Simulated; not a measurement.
# W3Cl: a trial structure relaxed, part 3 of 3

Aim: relax W3Cl from this start, Ni3Sn (D0_19) type (P6_3/mmc, No. 194), and see where it ends.

DFT PBE, scalar-relativistic, plane waves, PAW. Earlier steps stand in the parts before.

### Step 4. The relaxation

input.yaml

```yaml
crystal:
  lattice:
    - [6.1186893394, 0.0, 0.0]
    - [-3.0593446697, 5.2989404058, 0.0]
    - [0.0, 0.0, 4.3660412797]
  atoms:
    - { symbol: W, position: [0.8510324808, 0.7020649616, 0.25] }
    - { symbol: W, position: [0.1489675192, 0.8510324808, 0.75] }
    - { symbol: W, position: [0.2979350384, 0.1489675192, 0.25] }
    - { symbol: W, position: [0.1489675192, 0.2979350384, 0.75] }
    - { symbol: W, position: [0.8510324808, 0.1489675192, 0.25] }
    - { symbol: W, position: [0.7020649616, 0.8510324808, 0.75] }
    - { symbol: Cl, position: [0.3333333333, 0.6666666667, 0.25] }
    - { symbol: Cl, position: [0.6666666667, 0.3333333333, 0.75] }
basis:
  ecutwfc: 420
kpoints:
  mp_grid: { grid: [6, 6, 8] }
hamiltonian:
  xc: pbe
scf:
  occupations: { method: gaussian, width: 0.1 }
output:
  forces: true
  stress: true
  eigenvalues: true
relax:
  adjacent_minimum: "off"
  f_tol: 0.01
  max_steps: 80
  cell: { stress_tol: 0.05 }
```

On the command line:

```bash
$ dft run input.yaml --threads 1 --pin off --max-ram 2560MiB --backend cpu --events-out ev --progress --plain --runs-dir out
```

The log of the run:

```text
Warning: RAYON_NUM_THREADS=1 ignored (pool sized by the plan → 1); use --threads N
[... 9 set-up lines as earlier in the session ...]
Crystal: 8 atoms, lattice volume = 141.558 Å³
Basis set: ecut = 420 eV, 2757 PW (Γ), exchange–correlation on 90×90×60 points (8 copies of the dense FFT grid, shifted against one another)
Bands: 59, of which v1, the nominal top of the filled ones, is band 49 counted from 1 (48 counted from 0)
[... 1 set-up line as earlier in the session ...]
Space group: P63/mmc (ITA 194), of the structure as read, at distance tolerance 5.2e-5 Å
k-points: 35 of 288
[... 8 set-up lines as earlier in the session ...]
SCF iter   1: F=—  HF=-64457.725951 eV  |F-HF|=—  |Δ(HF+E_count)|=         —  Δρ=1.11e-2  dr2=1.68e-1  ethr=1.77e-3  ⟨swp⟩=5.0  Hψ=7771  notcnv=0
preconditioner: auto → Kerker (q_TF=auto, 2.566 Å⁻¹)  [metal: Δε(μ)=0.014 eV  Ē_g=6.028 eV  σ=0.100 eV  W_gap=0.08  n_scr=44 (ndim 8)  ℏωp=22.1 eV  f_vac=0.000  D(μ)=11.89/eV (n_scr^D=148)]
SCF iter   2: F=—  HF=-64457.705782 eV  |F-HF|=—  |Δ(HF+E_count)|=   2.02e-2  Δρ=6.23e-3  dr2=5.65e-2  ethr=1.71e-4  ⟨swp⟩=1.0  Hψ=2380  notcnv=0  defer=3
SCF iter   3: F=—  HF=-64457.696660 eV  |F-HF|=—  |Δ(HF+E_count)|=   9.12e-3  Δρ=7.99e-4  dr2=1.17e-3  ethr=5.77e-5  ⟨swp⟩=2.0  Hψ=2760  notcnv=0  defer=3
SCF iter   4: F=—  HF=-64457.696563 eV  |F-HF|=—  |Δ(HF+E_count)|=   9.68e-5  Δρ=1.89e-4  dr2=2.73e-5  ethr=1.19e-6  ⟨swp⟩=2.0  Hψ=2788  notcnv=0  defer=3
SCF iter   5: F=—  HF=-64457.696614 eV  |F-HF|=—  |Δ(HF+E_count)|=   5.16e-5  Δρ=3.31e-5  dr2=1.54e-6  ethr=2.78e-8  ⟨swp⟩=2.0  Hψ=2528  notcnv=0  defer=3
SCF iter   6: F=-64457.696615 eV  HF=-64457.696615 eV  |F-HF|=8.59e-9  |Δ(HF+E_count)|=   1.76e-7  Δρ=6.38e-6  dr2=4.00e-8  ethr=1.02e-10  ⟨swp⟩=10.2  Hψ=8881  notcnv=0
SCF 1 converged in 6 iterations: F = -64457.696615 eV  dr2 = 4.00e-8
relax step   1: F+E_penalty+E_count = -64457.69661463 eV  Δ(F+E_penalty+E_count) = +0.000e0 eV  max|allowed force component| = 4.681e-3 eV/Å  Δτ_max = 0.0000 Å  P = +0.072 GPa  Ω = 141.558 Å³  (6 SCF iters, dr2 threshold 1.00e-7 eV, accepted)
Crystal: 8 atoms, lattice volume = 140.546 Å³
[... 2 set-up lines as earlier in the session ...]
iter 1 solved again at ethr=1.61e-5 eV; its pass at ethr=3.10e-3 eV (dr2=1.58e-2 eV) is discarded
SCF iter   1: F=—  HF=-64457.717138 eV  |F-HF|=—  |Δ(HF+E_count)|=         —  Δρ=2.97e-3  dr2=1.51e-2  ethr=1.61e-5  ⟨swp⟩=1.4  Hψ=9134  notcnv=0
preconditioner: auto → Kerker (q_TF=auto, 2.569 Å⁻¹)  [metal: Δε(μ)=0.004 eV  Ē_g=6.074 eV  σ=0.100 eV  W_gap=0.02  n_scr=44 (ndim 8)  ℏωp=22.1 eV  f_vac=0.000  D(μ)=13.41/eV (n_scr^D=154)]
SCF iter   2: F=—  HF=-64457.714460 eV  |F-HF|=—  |Δ(HF+E_count)|=   2.68e-3  Δρ=1.68e-3  dr2=5.19e-3  ethr=1.55e-5  ⟨swp⟩=1.0  Hψ=2066  notcnv=0
SCF iter   3: F=—  HF=-64457.713047 eV  |F-HF|=—  |Δ(HF+E_count)|=   1.41e-3  Δρ=2.35e-4  dr2=9.77e-5  ethr=5.29e-6  ⟨swp⟩=2.0  Hψ=2845  notcnv=0
SCF iter   4: F=—  HF=-64457.713070 eV  |F-HF|=—  |Δ(HF+E_count)|=   2.30e-5  Δρ=5.94e-5  dr2=2.91e-6  ethr=9.96e-8  ⟨swp⟩=2.0  Hψ=2858  notcnv=0
iter 5 did not close the SCF: its close was put off for the readings that it lacked (scf_convergence_deferred on its scf_iter line)
SCF iter   5: F=-64457.713071 eV  HF=-64457.713071 eV  |F-HF|=2.53e-8  |Δ(HF+E_count)|=   2.57e-7  Δρ=1.11e-5  dr2=1.57e-7  ethr=2.97e-9  ⟨swp⟩=2.5  Hψ=3046  notcnv=0
SCF iter   6: F=-64457.713071 eV  HF=-64457.713071 eV  |F-HF|=1.54e-9  |Δ(HF+E_count)|=   1.32e-8  Δρ=1.75e-6  dr2=4.59e-9  ethr=1.61e-10  ⟨swp⟩=2.8  Hψ=6734  notcnv=0
the search or the solves at the SCF's close seem to have found levels that the self-consistency loop had missed (the run counts 1). By its estimate they hold under 1e-12 electrons; where the run keeps them, the occupations were computed again with them
SCF 2 converged in 6 iterations: F = -64457.713071 eV  dr2 = 4.59e-9
relax step   2: F+E_penalty+E_count = -64457.71307054 eV  Δ(F+E_penalty+E_count) = -1.646e-2 eV  max|allowed force component| = 4.799e-3 eV/Å  Δτ_max = 0.0077 Å  P = -0.044 GPa  Ω = 140.546 Å³  energy of the carried Pulay correction = +2.463e-4 eV  (6 SCF iters, dr2 threshold 8.00e-7 eV, accepted)
Crystal: 8 atoms, lattice volume = 138.611 Å³
Basis set: ecut = 420 eV, 2721 PW (Γ), exchange–correlation on 90×90×60 points (8 copies of the dense FFT grid, shifted against one another)
iter 1 solved again at ethr=2.55e-5 eV; its pass at ethr=3.10e-3 eV (dr2=2.50e-2 eV) is discarded
SCF iter   1: F=—  HF=-64457.725555 eV  |F-HF|=—  |Δ(HF+E_count)|=         —  Δρ=3.47e-3  dr2=2.49e-2  ethr=2.55e-5  ⟨swp⟩=1.2  Hψ=9066  notcnv=0
preconditioner: auto → Kerker (q_TF=auto, 2.575 Å⁻¹)  [metal: Δε(μ)=0.014 eV  Ē_g=6.124 eV  σ=0.100 eV  W_gap=0.08  n_scr=44 (ndim 8)  ℏωp=22.3 eV  f_vac=0.000  D(μ)=13.43/eV (n_scr^D=148)]
SCF iter   2: F=—  HF=-64457.721091 eV  |F-HF|=—  |Δ(HF+E_count)|=   4.46e-3  Δρ=1.94e-3  dr2=8.29e-3  ethr=2.54e-5  ⟨swp⟩=1.3  Hψ=2083  notcnv=0
SCF iter   3: F=—  HF=-64457.718767 eV  |F-HF|=—  |Δ(HF+E_count)|=   2.32e-3  Δρ=3.21e-4  dr2=1.99e-4  ethr=8.46e-6  ⟨swp⟩=2.0  Hψ=2855  notcnv=0
SCF iter   4: F=—  HF=-64457.718751 eV  |F-HF|=—  |Δ(HF+E_count)|=   1.51e-5  Δρ=7.82e-5  dr2=5.89e-6  ethr=2.03e-7  ⟨swp⟩=2.0  Hψ=2887  notcnv=0
iter 5 did not close the SCF: its close was put off for the readings that it lacked (scf_convergence_deferred on its scf_iter line)
SCF iter   5: F=-64457.718751 eV  HF=-64457.718751 eV  |F-HF|=9.55e-8  |Δ(HF+E_count)|=   4.61e-8  Δρ=1.29e-5  dr2=2.57e-7  ethr=6.01e-9  ⟨swp⟩=2.2  Hψ=2877  notcnv=0
SCF iter   6: F=-64457.718751 eV  HF=-64457.718751 eV  |F-HF|=2.36e-9  |Δ(HF+E_count)|=   4.53e-9  Δρ=1.84e-6  dr2=5.46e-9  ethr=2.63e-10  ⟨swp⟩=3.1  Hψ=7516  notcnv=0
the search or the solves at the SCF's close seem to have found levels that the self-consistency loop had missed (the run counts 1). By its estimate they hold under 1e-12 electrons; where the run keeps them, the occupations were computed again with them
SCF 3 converged in 6 iterations: F = -64457.718751 eV  dr2 = 5.46e-9
relax step   3: F+E_penalty+E_count = -64457.71875139 eV  Δ(F+E_penalty+E_count) = -5.681e-3 eV  max|allowed force component| = 5.738e-2 eV/Å  Δτ_max = 0.0119 Å  P = +0.840 GPa  Ω = 138.611 Å³  energy of the carried Pulay correction = +7.347e-4 eV  (6 SCF iters, dr2 threshold 6.44e-7 eV, accepted)
[... 11 lines left out ...]
relax step   4: F+E_penalty+E_count = -64457.52372145 eV  Δ(F+E_penalty+E_count) = +1.950e-1 eV  max|allowed force component| = 7.625e-1 eV/Å  Δτ_max = 0.0964 Å  P = -2.521 GPa  Ω = 134.759 Å³  energy of the carried Pulay correction = +1.698e-3 eV  (6 SCF iters, dr2 threshold 8.00e-7 eV, rejected (line search))
[... 15 lines left out ...]
relax step   5: F+E_penalty+E_count = -64457.72277365 eV  Δ(F+E_penalty+E_count) = -4.022e-3 eV  max|allowed force component| = 4.506e-2 eV/Å  Δτ_max = 0.0051 Å  P = -0.533 GPa  Ω = 139.058 Å³  energy of the carried Pulay correction = +6.098e-4 eV  (9 SCF iters, accepted)
[... 12 lines left out ...]
relax step   6: F+E_penalty+E_count = -64457.72408064 eV  Δ(F+E_penalty+E_count) = -1.307e-3 eV  max|allowed force component| = 8.987e-3 eV/Å  Δτ_max = 0.0023 Å  P = +0.034 GPa  Ω = 138.309 Å³  energy of the carried Pulay correction = +7.973e-4 eV  (6 SCF iters, dr2 threshold 8.00e-7 eV, accepted)
[... 11 lines left out ...]
relax step   7: F+E_penalty+E_count = -64457.72417749 eV  Δ(F+E_penalty+E_count) = -9.686e-5 eV  max|allowed force component| = 1.877e-3 eV/Å  Δτ_max = 0.0006 Å  P = -0.000 GPa  Ω = 138.429 Å³  energy of the carried Pulay correction = +7.686e-4 eV  (6 SCF iters, dr2 threshold 1.55e-8 eV, accepted)
Basis set: ecut = 420 eV, 2691 PW (Γ), exchange–correlation on 80×80×64 points (8 copies of the dense FFT grid, shifted against one another)
[... 1 set-up line as earlier in the session ...]
iter 1 solved again at ethr=2.64e-8 eV; its pass at ethr=3.10e-3 eV (dr2=2.59e-5 eV) is discarded
SCF iter   1: F=—  HF=-64457.723578 eV  |F-HF|=—  |Δ(HF+E_count)|=         —  Δρ=1.47e-4  dr2=1.95e-6  ethr=2.64e-8  ⟨swp⟩=3.8  Hψ=13990  notcnv=0
preconditioner: auto → Kerker (q_TF=auto, 2.576 Å⁻¹)  [metal: Δε(μ)=0.015 eV  Ē_g=6.135 eV  σ=0.100 eV  W_gap=0.08  n_scr=44 (ndim 8)  ℏωp=22.3 eV  f_vac=0.000  D(μ)=12.48/eV (n_scr^D=148)]
SCF iter   2: F=—  HF=-64457.723572 eV  |F-HF|=—  |Δ(HF+E_count)|=   5.56e-6  Δρ=7.59e-5  dr2=5.22e-7  ethr=1.99e-9  ⟨swp⟩=1.1  Hψ=2068  notcnv=0
SCF iter   3: F=—  HF=-64457.723585 eV  |F-HF|=—  |Δ(HF+E_count)|=   1.26e-5  Δρ=2.62e-6  dr2=2.85e-9  ethr=5.33e-10  ⟨swp⟩=3.0  Hψ=3970  notcnv=0
iter 4 did not close the SCF: its close was put off for the readings that it lacked (scf_convergence_deferred on its scf_iter line)
SCF iter   4: F=-64457.723585 eV  HF=-64457.723585 eV  |F-HF|=9.46e-11  |Δ(HF+E_count)|=  7.35e-10  Δρ=2.67e-7  dr2=4.07e-11  ethr=2.90e-12  ⟨swp⟩=2.8  Hψ=3790  notcnv=0
iter 5 did not close the SCF: its close was put off for the readings that it lacked (scf_convergence_deferred on its scf_iter line)
SCF iter   5: F=-64457.723585 eV  HF=-64457.723585 eV  |F-HF|=2.91e-11  |Δ(HF+E_count)|=  1.31e-10  Δρ=5.29e-8  dr2=5.23e-12  ethr=1.00e-12  ⟨swp⟩=1.0  Hψ=2065  notcnv=0
iter 6 did not close the SCF: its close was put off for the readings that it lacked (scf_convergence_deferred on its scf_iter line)
SCF iter   6: F=-64457.723585 eV  HF=-64457.723585 eV  |F-HF|=3.64e-11  |Δ(HF+E_count)|=  7.28e-11  Δρ=1.02e-8  dr2=2.30e-13  ethr=1.00e-12  ⟨swp⟩=1.0  Hψ=2065  notcnv=0
iter 7 did not close the SCF: its close was put off for the readings that it lacked (scf_convergence_deferred on its scf_iter line)
SCF iter   7: F=-64457.723585 eV  HF=-64457.723585 eV  |F-HF|=2.91e-11  |Δ(HF+E_count)|=  7.28e-12  Δρ=2.45e-9  dr2=6.85e-15  ethr=1.00e-12  ⟨swp⟩=1.0  Hψ=2065  notcnv=0
SCF iter   8: F=-64457.723585 eV  HF=-64457.723585 eV  |F-HF|=2.18e-11  |Δ(HF+E_count)|=  7.28e-12  Δρ=4.43e-10  dr2=2.17e-16  ethr=1.00e-12  ⟨swp⟩=1.3  Hψ=4319  notcnv=0
SCF 8 converged in 8 iterations: F = -64457.723585 eV  dr2 = 2.17e-16
relax step   8: F+E_penalty+E_count = -64457.72358484 eV  Δ(F+E_penalty+E_count) = +5.927e-4 eV  max|allowed force component| = 1.950e-3 eV/Å  Δτ_max = 0.0000 Å  P = -0.003 GPa  Ω = 138.429 Å³  stress off target by 1.44e-2 GPa  SCF on the basis re-selected at this cell (its energy is not comparable with the rows above)  (8 SCF iters)
basis re-selected at this cell: Δ(F+E_penalty+E_count) = +5.927e-4 eV, ΔP = -0.003 GPa vs the last step (what re-selecting the basis moved, of the pressure what is left beyond the Pulay correction that the steps carried, after the strain that the cell walked since its last selection, with what the two solves' SCF thresholds leave and, on support functions, any second-order correction that the steps lacked; it is no measure of the basis error at this ecutwfc). The dense FFT grid was sized anew with the basis: this SCF ran on 40×40×32 points, the steps before it on 45×45×30, so part of this shift can come from that change (see relax.cell in the input reference). This SCF's stress stands 1.44e-2 GPa from its target on what of the cell is left free (relax.cell.stress_tol is 5.00e-2 GPa) and its largest allowed force component is 1.95e-3 eV/Å (relax.f_tol is 1.00e-2 eV/Å): within both
SCF converged after 8 iterations
Free energy (F): -64457.723585 eV
Harris-Foulkes:  -64457.723585 eV  (|F-HF|=2.18e-11)
Internal energy: -64457.661174 eV  (E = F + TS)
E sigma→0 (E₀):  -64457.692380 eV
Entropy (-TS):   -0.062410 eV (-7.801 meV/atom)
Fermi energy:    18.207909 eV
--- Per-component energies (eV) ---
  E_band       = -748.682464
  E_kinetic    = 3014.157599
  E_local      = -5300.377772  (includes V_loc(G=0)·N_el)
  E_nonlocal   = 74.381524
  E_hartree    = 1937.120990
  E_xc         = -1808.935160
  E_vxc        = -1668.169522  (∫ρ·V_xc dr)
  E_paw        = -52693.326924  (= ΣΔE_a)
  E_vpaw       = -742.916085  (= ΣTr[D̂ρ^β])
  E_aug_tail   = -0.000190  (compensation charges beyond the density's cutoff)
  E_ewald      = -9680.681242
  E_smearing   = -0.062410  (= −TS)
  E_closure    = 0.000000  (closes the sum)
  Σ components = -64457.723585   (vs F -64457.723585, Δ=0.00e0)
--- Forces (eV/Å), atoms counted from 1 ---
  atom   1  W     -0.00000000    -0.00195049     0.00000000
  atom   2  W      0.00168918    -0.00097525     0.00000000
  atom   3  W      0.00168918     0.00097525     0.00000000
  atom   4  W      0.00000000     0.00195049    -0.00000000
  atom   5  W     -0.00168918     0.00097525    -0.00000000
  atom   6  W     -0.00168918    -0.00097525    -0.00000000
  atom   7  Cl    -0.00000000    -0.00000000     0.00000000
  atom   8  Cl     0.00000000     0.00000000    -0.00000000
  max |Σ_I F_I| component: 1.17e-17 eV/Å
--- Stress (GPa, compression-positive) ---
       -0.012353       0.000000       0.000000
        0.000000      -0.012353      -0.000000
        0.000000      -0.000000       0.014369
  P = ⅓ Tr σ = -0.0034 GPa (-0.034 kbar)
--- Band table (eV; the first three rows and the last of 35) ---
  k-point 0: bands = ["-56.1343", "-56.0488", "-56.0488", "-56.0173", "-55.9909", "-55.9909", "-20.9307", "-20.8952", "-20.6308", "-20.5607", "-20.5607", "-20.5493", "-20.5493", "-20.4874", "-20.4874", "-20.3069", "-20.0161", "-20.0161", "-20.0005", "-20.0005", "-19.9856", "-19.9856", "-19.9403", "-19.8173", "-0.2429", "0.0509", "10.5637", "10.6992", "10.6992", "11.0780", "11.0780", "11.2105", "11.4696", "13.2236", "13.8684", "13.8684", "13.9470", "14.2605", "14.5609", "14.5609", "15.0125", "15.0125", "16.0788", "16.1109", "16.9381", "16.9381", "17.3361", "17.7101", "17.7101", "19.0545", "19.0545", "19.2661", "19.2661", "19.5354", "19.5354", "19.8083", "19.8083", "20.1846", "20.2582"]
  k-point 1: bands = ["-56.1299", "-56.0466", "-56.0466", "-56.0218", "-55.9931", "-55.9931", "-20.9173", "-20.8924", "-20.6748", "-20.6748", "-20.6137", "-20.5225", "-20.5225", "-20.4088", "-20.4088", "-20.2934", "-20.0341", "-20.0341", "-20.0020", "-20.0020", "-19.9547", "-19.9547", "-19.9547", "-19.8545", "-0.2204", "0.0464", "10.5640", "10.5880", "10.7216", "10.7216", "11.1523", "11.1523", "12.2475", "13.0798", "13.9043", "13.9043", "13.9597", "13.9597", "14.0673", "14.2661", "15.6115", "15.6115", "16.2763", "16.3490", "16.7077", "16.7077", "16.9849", "17.8489", "17.8489", "18.4857", "18.4857", "19.2785", "19.2785", "19.3141", "19.3141", "19.7835", "20.1091", "20.1091", "20.8767"]
  k-point 2: bands = ["-56.1173", "-56.0403", "-56.0403", "-56.0346", "-55.9994", "-55.9994", "-20.8899", "-20.8850", "-20.7530", "-20.7530", "-20.6049", "-20.6049", "-20.5535", "-20.2565", "-20.2565", "-20.2547", "-20.0447", "-20.0447", "-20.0056", "-20.0056", "-19.9956", "-19.9588", "-19.9257", "-19.9257", "-0.1629", "0.0325", "10.0970", "10.4774", "10.7994", "10.7994", "11.3182", "11.3182", "12.9109", "13.1284", "13.2929", "13.2929", "14.2085", "14.2085", "14.4162", "14.4437", "15.8705", "15.8705", "15.9186", "15.9186", "16.2421", "16.6449", "16.7664", "18.2862", "18.2862", "18.3135", "18.3135", "19.0800", "19.0800", "19.3034", "19.3034", "19.4535", "20.5646", "20.5646", "21.1162"]
  k-point 34: bands = ["-56.0716", "-56.0716", "-56.0243", "-56.0243", "-56.0199", "-56.0199", "-20.7983", "-20.7983", "-20.7438", "-20.7438", "-20.7332", "-20.7332", "-20.2513", "-20.2513", "-20.1635", "-20.1635", "-20.1334", "-20.1334", "-20.0546", "-20.0546", "-20.0089", "-20.0089", "-19.9848", "-19.9848", "0.0371", "0.0371", "9.8107", "9.8107", "10.4525", "10.4525", "11.1919", "11.1919", "12.9374", "12.9374", "14.3288", "14.3288", "14.8630", "14.8630", "15.5899", "15.5899", "16.0825", "16.0825", "16.3853", "16.3853", "16.9557", "16.9557", "17.4834", "17.4834", "18.4522", "18.4522", "18.5023", "18.5023", "19.1001", "19.1001", "19.1289", "19.1289", "19.3061", "19.3061", "19.7685"]
--- Relaxed structure (7 steps of the walk, 6 accepted, 1 SCFs on fresh bases) ---
  F+E_penalty+E_count = -64457.72358484 eV   max|allowed force component| = 1.950e-3 eV/Å   (the final SCF, on the basis selected at the relaxed cell)
  cell:  # Å, volume = 138.4291 Å³
    - [5.952938809234781, 0.0, 0.0]
    - [-2.9764694046173905, 5.1553962359716055, 0.0]
    - [0.0, 0.0, 4.51059664016122]
  atoms:
    - { symbol: W, position: [0.8485475505605544, 0.6970951011211088, 0.25] }
    - { symbol: W, position: [0.15145244943944564, 0.8485475505605544, 0.75] }
    - { symbol: W, position: [0.30290489887889116, 0.15145244943944558, 0.25] }
    - { symbol: W, position: [0.15145244943944558, 0.30290489887889116, 0.75] }
    - { symbol: W, position: [0.8485475505605544, 0.15145244943944558, 0.25] }
    - { symbol: W, position: [0.6970951011211086, 0.8485475505605544, 0.75] }
    - { symbol: Cl, position: [0.33333333333333337, 0.6666666666666669, 0.25] }
    - { symbol: Cl, position: [0.6666666666666667, 0.33333333333333337, 0.75] }
```

Run time: 2.7 min. Hardware: 1 thread of Intel Xeon Platinum 8259CL at 2.50GHz (Skylake/Cascade Lake), shared host; peak memory 0.6 GiB.

Relaxation path:

```
step  energy from step 1 (eV/cell)  largest force component (eV/Å)  pressure (GPa)  volume (Å³)
   1                        0.0000                          0.0047            0.07       141.56
   2                       -0.0165                          0.0048           -0.04       140.55
   3                       -0.0221                          0.0574            0.84       138.61
   4                        0.1729                          0.7625           -2.52       134.76
   5                       -0.0262                          0.0451           -0.53       139.06
   6                       -0.0275                          0.0090            0.03       138.31
   7                       -0.0276                          0.0019            0.00       138.43
   8                       -0.0270                          0.0019            0.00       138.43
```

Step 1 is the start. Step 8 repeats the geometry before it on a plane-wave basis chosen anew for that cell, so its energy need not be comparable with the rows above. Step 4 was tried and not accepted.

|  | before | after | change |
| --- | --- | --- | --- |
| a (Å) | 6.119 | 5.953 | -2.7 % |
| b (Å) | 6.119 | 5.953 | -2.7 % |
| c (Å) | 4.366 | 4.511 | +3.3 % |
| volume (Å³/atom) | 17.69 | 17.30 | -2.2 % |
| shortest distance (Å) | 2.694 | 2.705 | +0.4 % |
| space group (0.01 Å) | P6_3/mmc | P6_3/mmc | same |

The run keeps the 24 symmetry operations of the start, so it could not have lowered the symmetry.

### Step 5. Variant: lower_state_search off

input.yaml

```yaml
crystal:
  lattice:
    - [5.9529388092, 0.0, 0.0]
    - [-2.9764694046, 5.155396236, 0.0]
    - [0.0, 0.0, 4.5105966402]
  atoms:
    - { symbol: W, position: [0.8485475506, 0.6970951011, 0.25] }
    - { symbol: W, position: [0.1514524494, 0.8485475506, 0.75] }
    - { symbol: W, position: [0.3029048989, 0.1514524494, 0.25] }
    - { symbol: W, position: [0.1514524494, 0.3029048989, 0.75] }
    - { symbol: W, position: [0.8485475506, 0.1514524494, 0.25] }
    - { symbol: W, position: [0.6970951011, 0.8485475506, 0.75] }
    - { symbol: Cl, position: [0.3333333333, 0.6666666667, 0.25] }
    - { symbol: Cl, position: [0.6666666667, 0.3333333333, 0.75] }
basis:
  ecutwfc: 420
kpoints:
  mp_grid: { grid: [6, 6, 8] }
hamiltonian:
  xc: pbe
scf:
  occupations: { method: gaussian, width: 0.1 }
  lower_state_search: "off"
output:
  forces: true
  eigenvalues: true
  stress: true
```

On the command line:

```bash
$ dft run input.yaml --threads 1 --pin off --max-ram 2560MiB --backend cpu --events-out ev --progress --plain --runs-dir out
```

The log of the run (excerpt; [...] marks lines left out):

```text
Warning: RAYON_NUM_THREADS=1 ignored (pool sized by the plan → 1); use --threads N
[...]
[... 4 set-up lines as earlier in the session ...]
[...]
Crystal: 8 atoms, lattice volume = 138.429 Å³
[...]
  atom   5  W     -0.00170094     0.00098204     0.00000000
  atom   6  W     -0.00170094    -0.00098204     0.00000000
  atom   7  Cl     0.00000000    -0.00000000     0.00000000
  atom   8  Cl     0.00000000     0.00000000     0.00000000
[...]
--- Stress (GPa, compression-positive) ---
       -0.012409       0.000000       0.000000
        0.000000      -0.012409       0.000000
        0.000000       0.000000       0.014385
  P = ⅓ Tr σ = -0.0035 GPa (-0.035 kbar)
--- Band table (eV; the first three rows and the last of 35) ---
[...]
```

It took 14 s on 1 thread of Intel Xeon Platinum 8259CL at 2.50GHz (Skylake/Cascade Lake), shared host; peak memory 0.56 GiB.

```
    run     ending  energy change  pressure (GPa)  gap (eV)  force (eV/Å)  cycles     time
 step 4  converged              0             0.0      0.00          0.00       -  2.7 min
variant  converged   0.0 meV/atom             0.0      0.00          0.00       6     14 s
```

The changed input (search for lower states) leaves the energy the same to the digits printed.

### Step 6. Results

The summary covers parts 1 to 3. Changes of volume or cell count from the first structure of part 1.

Formation energies count from the elements, computed with the same settings in runs not shown here.

| quantity | value |
| --- | --- |
| cell | a = 5.953 Å, b = 5.953 Å, c = 4.511 Å, α = 90.00°, β = 90.00°, γ = 120.00° |
| space group | P6_3/mmc (No. 194) |
| volume | 17.30 Å³/atom |
| gap on the mesh | none (metal) |
| formation energy from the elements | +1.268 eV/atom |

**Reading.** The space group stayed P6_3/mmc, and from the first guess the volume went from 18.75 to 17.30 Å³/atom. The formation energy of +1.27 eV/atom is positive, so the elements lie lower than this structure; another structure of the compound can lie lower. The runs treat W without spin-orbit coupling.
